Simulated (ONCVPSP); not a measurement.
**Cl: generating and testing an ONCV potential**

Aim: build the potential from the settings below, then test how well it stands in for the atom: other configurations, scattering, ghost states and the plane-wave cutoff that it needs.

Method: ONCVPSP 4.0.1.1 (patched build), PBEsol, scalar-relativistic.

### Step 1. Starting point

Typed settings, in words:

```json
{"element": "chlorine (Cl, Z = 17)", "type": "optimised norm-conserving Vanderbilt (ONCV)", "frozen core": "[He]", "valence charge": "15", "reference configuration": "2s2 2p6 3s2 3p5", "partial waves": "2s+3s: rc 0.70 bohr, ncon 4, nbas 7, qcut 14.7 1/bohr, 2 projectors; 2p+3p: rc 0.65 bohr, ncon 5, nbas 9, qcut 17.4 1/bohr, 2 projectors; d scattering state at 0.03 Ha: rc 0.70 bohr, ncon 5, nbas 8, qcut 12.5 1/bohr, 2 projectors, debl 2 Ha", "local potential": "polynomial inside 0.60 bohr (lpopt 5, dvloc0 2 Ha)", "core correction": "not asked for"}
```

The outer shells as boxes (Hund's rule for the drawing; the calculation is spin-unpolarised):

```
[He] core
2s [↑↓]
2p [↑↓][↑↓][↑↓]
3s [↑↓]
3p [↑↓][↑↓][↑ ]
```

An earlier all-electron run gives the scale for the radii.

All-electron outer shells of the reference configuration (PBEsol, scalar-relativistic, ld1.x):

```tsv
shell	level (eV)	outermost node (bohr)	outermost maximum (bohr)
1s	-2746.82	–	0.06
2s	-252.19	0.12	0.36
2p	-191.42	–	0.30
3s	-20.62	0.56	1.27
3p	-8.56	0.53	1.43
```

### Step 2. The generation run

Cl.dat reads:

```
# ATOM AND REFERENCE CONFIGURATION
# atsym  z   nc   nv     iexc    psfile
  Cl 17.00    1    4  -116133      upf
#
#   n    l    f
    1    0    2.00
    2    0    2.00
    2    1    6.00
    3    0    2.00
    3    1    5.00
#
# PSEUDOPOTENTIAL AND OPTIMIZATION
# lmax
    2
#
#   l,   rc,      ep,       ncon, nbas, qcut
    0    0.70    0.00    4    7   14.70
    1    0.65    0.00    5    9   17.40
    2    0.70    0.03    5    8   12.50
#
# LOCAL POTENTIAL
# lloc, lpopt,  rc(5),   dvloc0
    4    5    0.60    2.00
#
# VANDERBILT-KLEINMAN-BYLANDER PROJECTORs
# l, nproj, debl
    0    2    3.80
    1    2    2.00
    2    2    2.00
#
# MODEL CORE CHARGE
# icmod, fcfact, rcfact
    0    0.00    0.00
#
# LOG DERIVATIVE ANALYSIS
# epsh1, epsh2, depsh
  -11.00    5.00    0.04
#
# OUTPUT GRID
# rlmax, drl
    6.00    0.01
#
# TEST CONFIGURATIONS
# ncnf
    4
# nvcnf
#   n    l    f
    4
    2    0    2.00
    2    1    6.00
    3    0    2.00
    3    1    4.00
#
    4
    2    0    2.00
    2    1    6.00
    3    0    2.00
    3    1    3.00
#
    4
    2    0    2.00
    2    1    6.00
    3    0    2.00
    3    1    2.00
#
    4
    2    0    2.00
    2    1    6.00
    3    0    1.00
    3    1    6.00
#
```

The run is started by

```sh
$ oncvpsp.x < Cl.dat > Cl.out
```

Output in Cl.out (without the consistency checks and plot data):

```text
ONCVPSP  (Optimized Norm-Conservinng Vanderbilt PSeudopotential)
scalar-relativistic version 4.0.1.1, modified

#   n    l    f        energy (Ha)
    1    0    2.00    -1.0094387E+02
    2    0    2.00    -9.2678490E+00
    2    1    6.00    -7.0345537E+00
    3    0    2.00    -7.5771173E-01
    3    1    5.00    -3.1463270E-01

Reference configufation results
  iterations    23
  all-electron total energy (Ha)   -4.60740811D+02

Begin loop to  construct optimized pseudo wave functions
and semi-local pseudopoentials for all angular momenta

Calculating optimized projector #   1

 for l=   0

    Fraction of norm inside rc  0.903883
    Optimizing pswf for qcut=  14.69 a_B^-1,  ecut= 107.84 Ha
    Residual kinetic energy error=  5.27D-05 Ha

    Energy error per electron        Cutoff
         Ha          eV             Ha
         0.01000     0.27211       37.62
         0.00100     0.02721       77.51
         0.00010     0.00272      100.65
         0.00001     0.00027      236.60

Calculating optimized projector #   2

 for l=   0

    Fraction of norm inside rc  0.050678
    Optimizing pswf for qcut=  14.69 a_B^-1,  ecut= 107.84 Ha
    Residual kinetic energy error=  6.85D-05 Ha

    Energy error per electron        Cutoff
         Ha          eV             Ha
         0.01000     0.27211       31.52
         0.00100     0.02721       72.33
         0.00010     0.00272      103.37
         0.00001     0.00027      237.45

Calculating optimized projector #   1

 for l=   1

    Fraction of norm inside rc  0.884984
    Optimizing pswf for qcut=  17.38 a_B^-1,  ecut= 151.08 Ha
    Residual kinetic energy error=  4.99D-03 Ha

    Energy error per electron        Cutoff
         Ha          eV             Ha
         0.01000     0.27211      141.17
         0.00100     0.02721      392.32
         0.00010     0.00272      611.38
         0.00001     0.00027      676.74

Calculating optimized projector #   2

 for l=   1

    Fraction of norm inside rc  0.034209
    Optimizing pswf for qcut=  17.38 a_B^-1,  ecut= 151.08 Ha
    Residual kinetic energy error=  1.09D-03 Ha

    Energy error per electron        Cutoff
         Ha          eV             Ha
         0.01000     0.27211      119.80
         0.00100     0.02721      152.32
         0.00010     0.00272      284.13
         0.00001     0.00027      653.11

   Wellstate for l =  2  n =  3
     eigenvalue =   0.0300
     asymptotic potential =   0.5300
     half-point radius = 62.5536

   Wellstate for l =  2  n =  4
     eigenvalue =   2.0300
     asymptotic potential =   2.5300
     half-point radius =  2.7044

Calculating optimized projector #   1

 for l=   2

    Fraction of norm inside rc  0.000008
    Optimizing pswf for qcut=  12.48 a_B^-1,  ecut=  77.84 Ha
    Residual kinetic energy error=  1.11D-06 Ha

    Energy error per electron        Cutoff
         Ha          eV             Ha
         0.01000     0.27211        0.01
         0.00100     0.02721        0.20
         0.00010     0.00272        5.71
         0.00001     0.00027       25.84

Calculating optimized projector #   2

 for l=   2

    Fraction of norm inside rc  0.046599
    Optimizing pswf for qcut=  12.48 a_B^-1,  ecut=  77.84 Ha
    Residual kinetic energy error=  1.57D-03 Ha

    Energy error per electron        Cutoff
         Ha          eV             Ha
         0.01000     0.27211       52.21
         0.00100     0.02721       83.83
         0.00010     0.00272      176.85
         0.00001     0.00027      534.27

Construct Vanderbilt / Kleinmman-Bylander projectors

B matrix Hermiticity error, ll=   0
   1   2    1.7386E-03

  Orthonormal projector coefficients  1.0350E+01 -6.3069E-01

B matrix Hermiticity error, ll=   1
   1   2    1.0679E-03

  Orthonormal projector coefficients -2.9505E+01 -1.0568E+01

B matrix Hermiticity error, ll=   2
   1   2    6.0803E-07

  Orthonormal projector coefficients -2.4153E+02 -5.5961E+00

Pseudoatom total energy -179.896970

Diagnostic tests using Vanderbilt-Kleinman-Bylander pseudopotentials
  1 or more projectors used as specified by nproj input data

   l    rcore       rmatch      e in        delta e   norm test  slope test

   0   0.7016469   0.7229504  -9.2678490  -0.0000499   1.0003869   1.0003838
   0   0.7016469   0.7229504  -0.7577117   0.0000548   1.0001070   1.0001115

   1   0.6530446   0.6728724  -7.0345537  -0.0001011   1.0002921   1.0003446
   1   0.6530446   0.6728724  -0.3146327   0.0000671   1.0002077   1.0001993

   2   0.7016469   0.7229504   0.0300000   0.0000990   1.0002089   1.0002089
   2   0.7016469   0.7229504   2.0300000   0.0001313   1.0002712   1.0002712

 Testing for bound ghosts
   n   l    E NL Schr. Eq   E Basis Diag.   E Cutoff

   1   0       -9.267899       -9.267844    384.38
   2   0       -0.757657       -0.245704    384.38

   2   1       -7.034655       -7.034260    927.88
   3   1       -0.314566        0.610435    927.88

 Testing for highly-localized positive-energy ghosts
       l    <radius>/rc     E Basis Diag.   E Cutoff

       2        0.364119      226.888481    693.83  WARNING - GHOST(+)

Test configuration 0

   n   l     f        eae           eps        diff
   1   0  2.0000 -100.94387123
   2   0  2.0000   -9.26784896   -9.26789884   -4.99D-05
   2   1  6.0000   -7.03455371   -7.03465477   -1.01D-04
   3   0  2.0000   -0.75771173   -0.75765695    5.48D-05
   3   1  5.0000   -0.31463270   -0.31456559    6.71D-05

    Total energies and differences
      AE_ref= -4.60740811D+02  AE_tst= -4.60740811D+02  dif=  0.00D+00
      PS_ref= -1.79896970D+02  PS_tst= -1.79896970D+02  dif=  1.42D-13
      PSP excitation error= -1.42D-13

Test configuration 1

   n   l     f        eae           eps        diff
   1   0  2.0000 -101.42459736
   2   0  2.0000   -9.73857525   -9.73860140   -2.61D-05
   2   1  6.0000   -7.50641650   -7.50560589    8.11D-04
   3   0  2.0000   -1.17629622   -1.17624174    5.45D-05
   3   1  4.0000   -0.71222314   -0.71209178    1.31D-04

    Total energies and differences
      AE_ref= -4.60740811D+02  AE_tst= -4.60232365D+02  dif=  5.08D-01
      PS_ref= -1.79896970D+02  PS_tst= -1.79388576D+02  dif=  5.08D-01
      PSP excitation error=  5.14D-05

Test configuration 2

   n   l     f        eae           eps        diff
   1   0  2.0000 -101.99702832
   2   0  2.0000  -10.29145545  -10.29154292   -8.75D-05
   2   1  6.0000   -8.06143662   -8.05907813    2.36D-03
   3   0  2.0000   -1.64725619   -1.64720450    5.17D-05
   3   1  3.0000   -1.16248711   -1.16222500    2.62D-04

    Total energies and differences
      AE_ref= -4.60740811D+02  AE_tst= -4.59299011D+02  dif=  1.44D+00
      PS_ref= -1.79896970D+02  PS_tst= -1.78455339D+02  dif=  1.44D+00
      PSP excitation error=  1.69D-04

Test configuration 3

   n   l     f        eae           eps        diff
   1   0  2.0000 -102.65275710
   2   0  2.0000  -10.91661281  -10.91682888   -2.16D-04
   2   1  6.0000   -8.68988166   -8.68522720    4.65D-03
   3   0  2.0000   -2.16031144   -2.16024428    6.72D-05
   3   1  2.0000   -1.65602073   -1.65551292    5.08D-04

    Total energies and differences
      AE_ref= -4.60740811D+02  AE_tst= -4.57893165D+02  dif=  2.85D+00
      PS_ref= -1.79896970D+02  PS_tst= -1.77049765D+02  dif=  2.85D+00
      PSP excitation error=  4.42D-04

Test configuration 4

   n   l     f        eae           eps        diff
   1   0  2.0000 -100.99391921
   2   0  2.0000   -9.31767071   -9.31911455   -1.44D-03
   2   1  6.0000   -7.08366298   -7.08641009   -2.75D-03
   3   0  1.0000   -0.78183117   -0.78174501    8.62D-05
   3   1  6.0000   -0.33460101   -0.33456656    3.45D-05

    Total energies and differences
      AE_ref= -4.60740811D+02  AE_tst= -4.60295637D+02  dif=  4.45D-01
      PS_ref= -1.79896970D+02  PS_tst= -1.79451804D+02  dif=  4.45D-01
      PSP excitation error=  8.71D-06
```

It took 6.8 s on 1 thread of Neoverse-N1, shared host.

All-electron and pseudo partial waves u(r) = r·R(r), from the program's wave files:

```
r (bohr)    2s AE   2s PS   2p AE   2p PS
   0.035  -0.6993  0.2235  0.1453  0.0533
   0.070  -0.6311  0.4417  0.4321  0.2028
   0.105  -0.2481  0.6494  0.7387  0.4312
   0.140   0.2109  0.8415  1.0080  0.7053
   0.175   0.6381  1.0138  1.2198  0.9872
   0.210   0.9872  1.1619  1.3694  1.2410
   0.245   1.2466  1.2827  1.4618  1.4408
   0.280   1.4211  1.3743  1.5058  1.5733
   0.315   1.5225  1.4361  1.5106  1.6353
   0.350   1.5637  1.4680  1.4848  1.6297
   0.385   1.5579  1.4714  1.4361  1.5675
   0.420   1.5176  1.4491  1.3714  1.4681
   0.455   1.4523  1.4039  1.2959  1.3527
   0.490   1.3707  1.3403  1.2140  1.2395
   0.525   1.2791  1.2623  1.1290  1.1369
   0.560   1.1825  1.1747  1.0435  1.0447
   0.595   1.0845  1.0815  0.9593  0.9591
   0.630   0.9881  0.9871  0.8778  0.8776
   0.665   0.8951  0.8947  0.8001  0.7999
   0.700   0.8069  0.8066  0.7267  0.7265
   0.735   0.7243  0.7240  0.6581  0.6579
   0.770   0.6477  0.6475  0.5943  0.5942
   0.805   0.5775  0.5773  0.5356  0.5354
   0.840   0.5135  0.5133  0.4816  0.4815
   0.875   0.4553  0.4551  0.4323  0.4322
   0.910   0.4030  0.4028  0.3875  0.3874
```

### Step 3. Transferability, from the output's test configurations

Energies count from the reference configuration 2s2 2p6 3s2 3p5; the error is all-electron less pseudo.

```tsv
valence configuration	charge	ΔE all-electron (eV)	error AE − PS (meV)
2s2 2p6 3s2 3p4	+1	13.836	+1.4
2s2 2p6 3s2 3p3	+2	39.233	+4.6
2s2 2p6 3s2 3p2	+3	77.488	+12
2s2 2p6 3s1 3p6	0	12.114	+0.2
```

### Step 4. Scattering by logarithmic derivatives

Taken from the files of the generation run. The phase is arctan(r·R′/R) of the radial function R, unwrapped, with energies in Ha. A pole is an energy at which the radial function vanishes at the test radius. The pseudo phase is shifted by a multiple of π to meet the all-electron one at the reference energy. Levels narrower than the energy grid can be missing from the poles. The last column is the largest difference on the grid between −0.5 and +0.5 Ha.

| channel | radius (bohr) | reference (Ha) | poles AE | poles PS | window around the reference with phases within 0.05 rad (Ha) | largest difference near zero (rad) |
| --- | --- | --- | --- | --- | --- | --- |
| s | 0.71 | -0.76 | -6.63 | -6.63 | the whole range | 0.000 |
| p | 0.66 | -0.31 | -4.35 | -4.35 | the whole range | 0.000 |
| d | 0.71 | 0.03 | none | none | the whole range | 0.000 |

Phases (rad) along the scan:

```
E (Ha)    s AE    s PS    p AE    p PS
-10.96  -0.741  -0.741   0.349   0.350
-10.08  -1.073  -1.073  -0.018  -0.018
 -9.20  -1.278  -1.278  -0.468  -0.468
 -8.32  -1.411  -1.412  -0.861  -0.861
 -7.44  -1.505  -1.505  -1.133  -1.133
 -6.56  -1.575  -1.576  -1.314  -1.314
 -5.68  -1.633  -1.633  -1.439  -1.439
 -4.80  -1.682  -1.682  -1.531  -1.531
 -3.92  -1.726  -1.726  -1.605  -1.605
 -3.04  -1.768  -1.768  -1.667  -1.667
 -2.16  -1.810  -1.810  -1.723  -1.723
 -1.28  -1.854  -1.854  -1.775  -1.775
 -0.40  -1.901  -1.901  -1.827  -1.827
  0.48  -1.953  -1.953  -1.881  -1.881
  1.36  -2.014  -2.013  -1.939  -1.939
  2.24  -2.085  -2.085  -2.005  -2.005
  3.12  -2.174  -2.174  -2.082  -2.082
  4.00  -2.285  -2.286  -2.175  -2.174
  4.88  -2.430  -2.431  -2.290  -2.289
```

### Step 5. Plane-wave cutoff and ghosts

From the same output: the cutoffs (Ha) at which the residual kinetic energy of the hardest occupied pseudo-wave falls to 1 and 0.1 mHa per electron are 392 Ha and 611 Ha.

The program's own ghost test: no bound ghost flagged; GHOST(+) flagged for d at 6174.0 eV.

Cutoff (Ha) at which the first wave of each channel reaches a given error (Ha per electron):

```
  error      s      p     d
1.0e-02   37.6  141.2   0.0
3.2e-03   44.8  169.9   0.0
1.0e-03   77.5  392.3   0.2
3.2e-04   90.0  562.9   1.6
1.0e-04  100.6  611.4   5.7
3.2e-05  143.0  646.8  13.0
1.0e-05  236.6  676.7  25.8
```

### Step 6. Summary of results

| quantity | value |
| --- | --- |
| cutoffs for 1 and 0.1 mHa per electron, occupied waves | 392 Ha and 611 Ha |
| bound ghosts | none found |
| GHOST(+) flags | d at 6174 eV |
| largest test error (AE − PS) | +12 meV, for 2s2 2p6 3s2 3p2 |
| largest phase difference near zero energy, channels read | 0.000 rad |

The worst unpolarised test, 2s2 2p6 3s2 3p2, is off by 12 meV on 77.5 eV; by total energies transferability rates as good. The potential is very hard: the looser tolerance needs 392 Ha. At the looser tolerance the 2p wave is the slowest; 3p needs 152 Ha. No bound ghost shows below the valence levels. Near zero energy the phases of the channels with partial waves agree within 0.001 rad. The program also flags highly localised states, GHOST(+) (d).
